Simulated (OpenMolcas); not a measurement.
# Nb²⁺ among point charges: CASSCF levels and susceptibility

Aim: the splitting of the states of Nb²⁺ in the field of 5 point charges, its lowest levels with spin-orbit coupling and its magnetic susceptibility.

Program: OpenMolcas 26.06. Level of theory: state-averaged CASSCF, spin-orbit coupling by RASSI with atomic mean-field integrals. These are calculated values, not measurements, unless marked.

1 further run of the same task is left out (it didn't finish).

## (1) The atom as given

| Quantity | Value |
| --- | --- |
| Species | Nb²⁺ (niobium, Z = 41, 39 electrons) |
| Basis | ANO-RCC-VDZP [6s5p3d1f], 43 functions |
| Scalar Hamiltonian | DKH2, point nucleus |
| Inactive shells | 1s 2s 2p 3s 3p 3d 4s 4p |
| Active space | 3 electrons in 5 orbitals (4d) |
| Some configurations of this space | 4d³ |
| Orbitals | optimised for each spin and parity, averaged over all roots |

The outer shells:

4d3
```
4d [↑ ][↑ ][↑ ][  ][  ]
```

The ion sits among 5 point charges of -2 e arranged as a square pyramid (C4v), 2.1 Å from the ion, with the axial distance 2.289 Å. The active orbitals were held to one l.

Each step is its own input file, run in one work folder so that later steps find the files of earlier ones. Labels, J, g values, rates, χT and fits are worked out afterwards by a script from the matrices that RASSI stores.

## (2) Basis and integrals

The input, a.inp:

```
&GATEWAY
Coord
1

Nb 0.0 0.0 0.0
Basis=ANO-RCC-VDZP
Group=NoSym
NoMove
AngMom=0.0 0.0 0.0
AMFI
XField
5 Angstrom 0
2.100000 0.000000 0.000000 -2.000000
0.000000 2.100000 0.000000 -2.000000
-2.100000 0.000000 0.000000 -2.000000
0.000000 -2.100000 0.000000 -2.000000
0.000000 0.000000 2.289000 -2.000000
&SEWARD
```

On the command line:

```bash
> OMP_NUM_THREADS=1 MOLCAS_MEM=1689 MOLCAS_PROJECT=a pymolcas a.inp > a.log
```

The program printed:

```text
Basis set label: NB.ANO-RCC...6S5P3D1F.

      Electronic valence basis set:
      ------------------
      Associated Effective Charge  41.000000 au
      Associated Actual Charge     41.000000 au
      Nuclear Model: Point charge

      Shell  nPrim  nBasis  Cartesian Spherical Contaminant
         s      21       6        X
         p      18       5        X
         d      13       3                 X
         f       6       1                 X
                  Relativistic Douglas-Kroll-Hess integrals:
                    - DKH order of Hamiltonian: 2
                    - DKH order of Properties : 0
                  Atomic mean-field integrals
```

## (3) Reference wave functions, quartets, 10 roots

The input, a.inp:

```
&RASSCF
FileOrb=start.orb
Symmetry=1
Spin=4
nActEl=3 0 0
Inactive=18
Ras2=5
CIRoot=10 10 1
SDav=10
CIMx=300
Iter=120 100
PrWF=0.3
OrbListing=Nothing
MaxOrb=0
SupSym
1
15 10 11 12 13 14 19 20 21 22 23 32 33 34 35 36
>>> COPY $Project.JobIph JOB001
```

start.orb holds the contracted functions of the basis, ordered by shell, or the orbitals of the step before.

The program printed, cut to the lines that bear on the results:

```text
[...]
      Number of active orbitals                  5
[...]
      Spin quantum number                      1.5
[...]
      Active orbitals                            5
[...]
      Number of CSFs                            10
      Number of root(s) required                10
[...]
      Convergence after  8 iterations
[...]
      Natural orbitals and occupation numbers for root  1
      sym 1:   1.000000   1.000000   0.000000   1.000000  -0.000000
      Natural orbitals and occupation numbers for root  2
      sym 1:   0.009787   0.990213   1.000000   0.990213   0.009787
      Natural orbitals and occupation numbers for root  3
      sym 1:   1.000000   0.021420   0.978580   0.978580   0.021420
::    RASSCF root number  1 Total energy:  -3821.18520124
::    RASSCF root number  2 Total energy:  -3821.16410823
::    RASSCF root number  3 Total energy:  -3821.13894556
[...]
::    RASSCF root number  7 Total energy:  -3821.06164190
::    RASSCF root number  8 Total energy:  -3821.02065167
::    RASSCF root number  9 Total energy:  -3821.02065167
::    RASSCF root number 10 Total energy:  -3820.99565441
```

## (4) CASSCF: doublets, 40 roots

The input, a.inp:

```
&RASSCF
FileOrb=start.orb
Symmetry=1
Spin=2
nActEl=3 0 0
Inactive=18
Ras2=5
CIRoot=40 40 1
SDav=40
CIMx=300
Iter=120 100
PrWF=0.3
OrbListing=Nothing
MaxOrb=0
SupSym
1
15 10 11 12 13 14 19 20 21 22 23 32 33 34 35 36
>>> COPY $Project.JobIph JOB002
```

On the command line:

```bash
> OMP_NUM_THREADS=1 MOLCAS_MEM=1689 MOLCAS_PROJECT=a pymolcas a.inp > a.log
```

The program printed, cut to the lines that bear on the results:

```text
[...]
      Number of active orbitals                  5
[...]
      Spin quantum number                      0.5
[...]
      Active orbitals                            5
[...]
      Number of CSFs                            40
      Number of root(s) required                40
[...]
      Convergence after  7 iterations
[...]
      Natural orbitals and occupation numbers for root  1
      sym 1:   0.044050   1.942132   0.990672   0.006170   0.016975
      Natural orbitals and occupation numbers for root  2
      sym 1:   0.006170   0.990672   1.942132   0.044050   0.016975
      Natural orbitals and occupation numbers for root  3
      sym 1:   0.997878   0.153082   0.997878   0.848487   0.002674
::    RASSCF root number  1 Total energy:  -3821.16799923
::    RASSCF root number  2 Total energy:  -3821.16799923
::    RASSCF root number  3 Total energy:  -3821.13866794
[...]
::    RASSCF root number 27 Total energy:  -3820.99076173
::    RASSCF root number 28 Total energy:  -3820.99076173
::    RASSCF root number 29 Total energy:  -3820.97478739
::    RASSCF root number 30 Total energy:  -3820.97478739
```

## (5) State interaction with spin-orbit coupling

The input, a.inp:

```
&RASSI
NrOfJobIphs=2 10 40
1 2 3 4 5 6 7 8 9 10
1 2 3 4 5 6 7 8 9 10 11 12 13 14 15 16 17 18 19 20 21 22 23 24 25 26 27
28 29 30 31 32 33 34 35 36 37 38 39 40
IphNames
JOB001
JOB002
EJob
SpinOrbit
DIPRint=1.0
SOCoupling=1000.0
Subsets=2
Property=9
'ANGMOM' 1 'ANGMOM' 2 'ANGMOM' 3 'MLTPL  1' 1 'MLTPL  1' 2 'MLTPL  1' 3
'AMFI' 1 'AMFI' 2 'AMFI' 3
SOProperty=3
'ANGMOM' 1 'ANGMOM' 2 'ANGMOM' 3
```

On the command line:

```bash
> OMP_NUM_THREADS=1 MOLCAS_MEM=1689 MOLCAS_PROJECT=a pymolcas a.inp > a.log
```

The program printed:

```text
SPIN-FREE ENERGIES:
  (Shifted by EMIN (a.u.) =      -3821.1852012392)

 SF State       Relative EMIN(au)   Rel lowest level(eV)    D:o, cm**(-1)      L_eff

     1             0.0000000000        0.0000000000              0.0000         2.9
    11             0.0172020062        0.4680904344           3775.4040         3.7
    12             0.0172020062        0.4680904344           3775.4040         3.7
     2             0.0210930119        0.5739700946           4629.3810         1.7
     4             0.0462556839        1.2586812815          10151.9492         2.8
     3             0.0462556839        1.2586812815          10151.9492         2.8
    13             0.0465332978        1.2662355407          10212.8784         3.9
    14             0.0508980409        1.3850062512          11170.8288         4.4
    15             0.0522380732        1.4214703873          11464.9319         4.1
    16             0.0558448672        1.5196162522          12256.5317         3.7
    17             0.0658714647        1.7924538673          14457.1154         3.8
    18             0.0681930665        1.8556278723          14966.6481         2.9
     5             0.0742752205        2.0211317140          16301.5266         2.9
    19             0.0894720963        2.4346597706          19636.8554         3.6
    20             0.0931642952        2.5351296198          20447.1993         4.5
    21             0.0931642952        2.5351296198          20447.1993         4.5
    22             0.0945217049        2.5720666219          20745.1163         3.2
    23             0.1002299460        2.7273957746          21997.9305         3.5
    24             0.1002299460        2.7273957746          21997.9305         3.5
    25             0.1139891081        3.1018016475          25017.7175         2.8
    26             0.1139891081        3.1018016475          25017.7175         2.8
     7             0.1235593412        3.3622209574          27118.1409         2.9
     6             0.1235593412        3.3622209574          27118.1409         2.9
    27             0.1309594049        3.5635869481          28742.2671         3.2
    28             0.1376303131        3.7451116090          30206.3622         3.7
    29             0.1399317678        3.8077373826          30711.4732         3.2
    30             0.1566931391        4.2638375306          34390.1689         3.8
    31             0.1566931391        4.2638375306          34390.1689         3.8
    32             0.1609695370        4.3802042440          35328.7298         3.3
     8             0.1645495662        4.4776218022          36114.4554         1.3
     9             0.1645495662        4.4776218022          36114.4554         1.3
    33             0.1650473387        4.4911668834          36223.7038         3.5
    34             0.1706718461        4.6442175264          37458.1405         3.4
    35             0.1795137298        4.8848174386          39398.7097         4.2
    36             0.1795137298        4.8848174386          39398.7097         4.2
    10             0.1895468285        5.1578319617          41600.7203         2.5
    37             0.1944395119        5.2909686610          42674.5402         3.3
    38             0.1944395119        5.2909686610          42674.5402         3.3
    39             0.2104138445        5.7256523934          46180.5009         3.6
    40             0.2104138445        5.7256523934          46180.5009         3.6
Eigenvalues of complex Hamiltonian:
   -----------------------------------
  (Shifted by EMIN (a.u.) =      -3821.1852012392)

 SO State       Relative EMIN(au)   Rel lowest level(eV)    D:o, cm**(-1)     J-value

     1            -0.0003147164        0.0000000000              0.0000         2.5
     2            -0.0003147164        0.0000000000              0.0000         2.5
     3            -0.0002903853        0.0006620833              5.3401         2.7
     4            -0.0002903853        0.0006620833              5.3401         2.7
     5             0.0151800661        0.4216345119           3400.7117         3.3
     6             0.0151800661        0.4216345119           3400.7117         3.3
     7             0.0174444250        0.4832508552           3897.6810         3.4
     8             0.0174444250        0.4832508552           3897.6810         3.4
     9             0.0214446675        0.5921029999           4775.6328         2.5
    10             0.0214446675        0.5921029999           4775.6328         2.5
    11             0.0219651925        0.6062672050           4889.8748         2.3
    12             0.0219651925        0.6062672050           4889.8748         2.3
    13             0.0443635190        1.2157567198           9805.7392         2.8
    14             0.0443635190        1.2157567198           9805.7392         2.8
    15             0.0445138612        1.2198477385           9838.7355         2.2
    16             0.0445138612        1.2198477385           9838.7355         2.2
    17             0.0457260032        1.2528318029          10104.7700         2.6
    18             0.0457260032        1.2528318029          10104.7700         2.6
    19             0.0464300166        1.2719889848          10259.2830         2.5
    20             0.0464300166        1.2719889848          10259.2830         2.5
    21             0.0491442193        1.3458462005          10854.9817         2.8
    22             0.0491442193        1.3458462005          10854.9817         2.8
    23             0.0512037779        1.4018896452          11307.0025         3.7
    24             0.0512037779        1.4018896452          11307.0025         3.7
    25             0.0518926005        1.4206334639          11458.1816         3.7
    26             0.0518926005        1.4206334639          11458.1816         3.7
    27             0.0562534269        1.5392975955          12415.2724         3.3
    28             0.0562534269        1.5392975955          12415.2724         3.3
    29             0.0659345805        1.8027352061          14540.0400         3.4
    30             0.0659345805        1.8027352061          14540.0400         3.4
    31             0.0680335467        1.8598509857          15000.7098         2.4
    32             0.0680335467        1.8598509857          15000.7098         2.4
    33             0.0742826281        2.0298971526          16372.2247         2.5
    34             0.0742826281        2.0298971527          16372.2247         2.5
    35             0.0745578845        2.0373872605          16432.6365         2.8
    36             0.0745578845        2.0373872605          16432.6365         2.8
    37             0.0894175385        2.4417390464          19693.9536         2.9
    38             0.0894175385        2.4417390464          19693.9536         2.9
    39             0.0928408994        2.5348934405          20445.2944         4.1
    40             0.0928408994        2.5348934405          20445.2944         4.1
    41             0.0934711169        2.5520425336          20583.6112         4.0
Weights of the five most important spin-orbit-free states for each spin-orbit state.

 SO State  Total energy (au)           Spin-free states, spin, and weights
 -------------------------------------------------------------------------------------------------------
    1        -0.000315       1 1.5  0.9916   11 0.5  0.0026   12 0.5  0.0026    5 1.5  0.0013    3 1.5  0.0006
    2        -0.000315       1 1.5  0.9916   11 0.5  0.0026   12 0.5  0.0026    5 1.5  0.0013    3 1.5  0.0006
    3        -0.000290       1 1.5  0.9933    4 1.5  0.0015    3 1.5  0.0015   12 0.5  0.0011   11 0.5  0.0011
    4        -0.000290       1 1.5  0.9933    4 1.5  0.0015    3 1.5  0.0015   12 0.5  0.0011   11 0.5  0.0011
    5         0.015180      12 0.5  0.4235   11 0.5  0.4235    2 1.5  0.1470    1 1.5  0.0024   16 0.5  0.0020
    6         0.015180      12 0.5  0.4235   11 0.5  0.4235    2 1.5  0.1470    1 1.5  0.0024   16 0.5  0.0020
    7         0.017444      11 0.5  0.4331   12 0.5  0.4331    2 1.5  0.1252    1 1.5  0.0050   13 0.5  0.0018
    8         0.017444      11 0.5  0.4331   12 0.5  0.4331    2 1.5  0.1252    1 1.5  0.0050   13 0.5  0.0018
    9         0.021445       2 1.5  0.8713   11 0.5  0.0618   12 0.5  0.0618   13 0.5  0.0015    3 1.5  0.0010
   10         0.021445       2 1.5  0.8713   11 0.5  0.0618   12 0.5  0.0618   13 0.5  0.0015    4 1.5  0.0010
   11         0.021965       2 1.5  0.8509   12 0.5  0.0732   11 0.5  0.0732    3 1.5  0.0005    4 1.5  0.0005
   12         0.021965       2 1.5  0.8509   12 0.5  0.0732   11 0.5  0.0732    4 1.5  0.0005    3 1.5  0.0005
```

Time for these steps: 10 s (1 thread of Intel Xeon Platinum 8488C (Sapphire Rapids), shared host).

States without spin-orbit coupling:

```
  state  degeneracy  E (cm-1)  free-ion L (%)
quartet           1         0         F (100)
doublet           2      3775          H (35)
quartet           1      4629          P (72)
quartet           2     10152          F (90)
doublet           1     10213          G (66)
doublet           1     11171          H (65)
doublet           1     11465          G (57)
doublet           1     12257          H (49)
doublet           1     14457          H (38)
doublet           1     14967          D (53)
quartet           1     16302         F (100)
doublet           1     19637          G (69)
doublet           2     20447          H (58)
doublet           1     20745          F (48)
doublet           2     21998          G (50)
doublet           2     25018          P (50)
quartet           2     27118          F (99)
doublet           1     28742          P (40)
doublet           1     30206          D (33)
doublet           1     30711          D (66)
doublet           2     34390          H (40)
doublet           1     35329          D (45)
quartet           2     36114          P (89)
doublet           1     36224          F (40)
```

With spin-orbit coupling:

| E (cm-1) | Degeneracy | 2S+1 | g |
| --- | --- | --- | --- |
| 0.0 | 2 | 4 | 0.00 0.00 5.70 |
| 5.3 | 2 | 4 | 1.89 3.77 3.77 |
| 3401 | 2 | 2 | 0.03 0.03 4.27 |
| 3898 | 2 | 2 | 0.21 0.27 0.27 |
| 4776 | 2 | 4 | 1.75 3.30 3.30 |
| 4890 | 2 | 4 | 0.01 0.01 5.70 |
| 9806 | 2 | 2 | 2.68 2.68 3.23 |
| 9839 | 2 | 4 | 0.20 0.20 3.14 |
| 10105 | 2 | 4 | 0.00 0.00 0.63 |
| 10259 | 2 | 4 | 0.90 3.01 3.01 |
| 10855 | 2 | 4 | 1.98 2.56 2.56 |
| 11307 | 2 | 2 | 1.91 1.91 2.84 |
| 11458 | 2 | 2 | 1.77 1.77 2.24 |
| 12415 | 2 | 2 | 1.53 2.18 2.18 |
| 14540 | 2 | 2 | 1.77 1.77 2.15 |
| 15001 | 2 | 2 | 2.20 2.20 2.32 |
| 16372 | 2 | 4 | 0.00 0.00 6.26 |
| 16433 | 2 | 4 | 2.09 3.70 3.70 |
| 19694 | 2 | 2 | 2.12 2.18 2.18 |
| 20445 | 2 | 2 | 0.25 0.25 3.04 |
| 20584 | 2 | 2 | 0.30 0.30 0.33 |
| 20793 | 2 | 2 | 1.81 2.35 2.35 |
| 21911 | 2 | 2 | 0.27 0.27 0.46 |
| 22130 | 2 | 2 | 0.05 0.05 3.61 |

The table of states holds 24 of 37 computed; the rest, higher up, is left out. Principal g values are given for doublets only; a zero marks a field direction without first-order Zeeman splitting.

Powder χT (cm³ K/mol): 1.35 at 2 K, 1.57 at 5 K, 1.65 at 10 K, 1.67 at 20 K, 1.68 at 50 K, 1.69 at 100 K, 1.70 at 150 K, 1.71 at 200 K, 1.72 at 250 K, 1.72 at 300 K.

Orbitals of the lowest block (energies include the constant potential of the surroundings):

```
shell     space  energy (hartree)  mean occupation  ⟨r²⟩ (bohr²)
   1s  inactive         -699.4924            2.000       0.00172
   2s  inactive          -99.0678            2.000        0.0292
   2p  inactive          -88.0841            6.000        0.0231
   3s  inactive          -16.2516            2.000         0.222
   3p  inactive          -12.5506            6.000         0.228
   3d  inactive           -6.4833           10.000         0.224
   4s  inactive           -0.9100            2.000          1.53
   4p  inactive            0.1808            6.000          1.91
   4d      RAS2                              3.000          5.09
```

## (6) Results

| quantity | value |
| --- | --- |
| method | CASSCF |
| spin-free ground state | quartet, 1-fold in its orbital part |
| first state of the same spin within the active space | quartet at 4630 cm⁻¹ |
| lowest level | 2-fold, g = 0.00, 0.00, 5.70 |
| next level | 5.3 cm⁻¹ |
| χT at 300 K | 1.72 cm³ K/mol |
| effective moment at 300 K | 3.71 μB |

What this shows: The spin-free ground state (quartet) comes to 100 % from free-ion F terms and keeps the highest spin of the shell. χT at 300 K is 1.72, against 1.88 cm³ K/mol for the spin alone, so spin-orbit coupling lowers it. The field of point charges can differ much from that of real complexes. Point charges carry no covalency, so the field is a model and not that of real ligands.
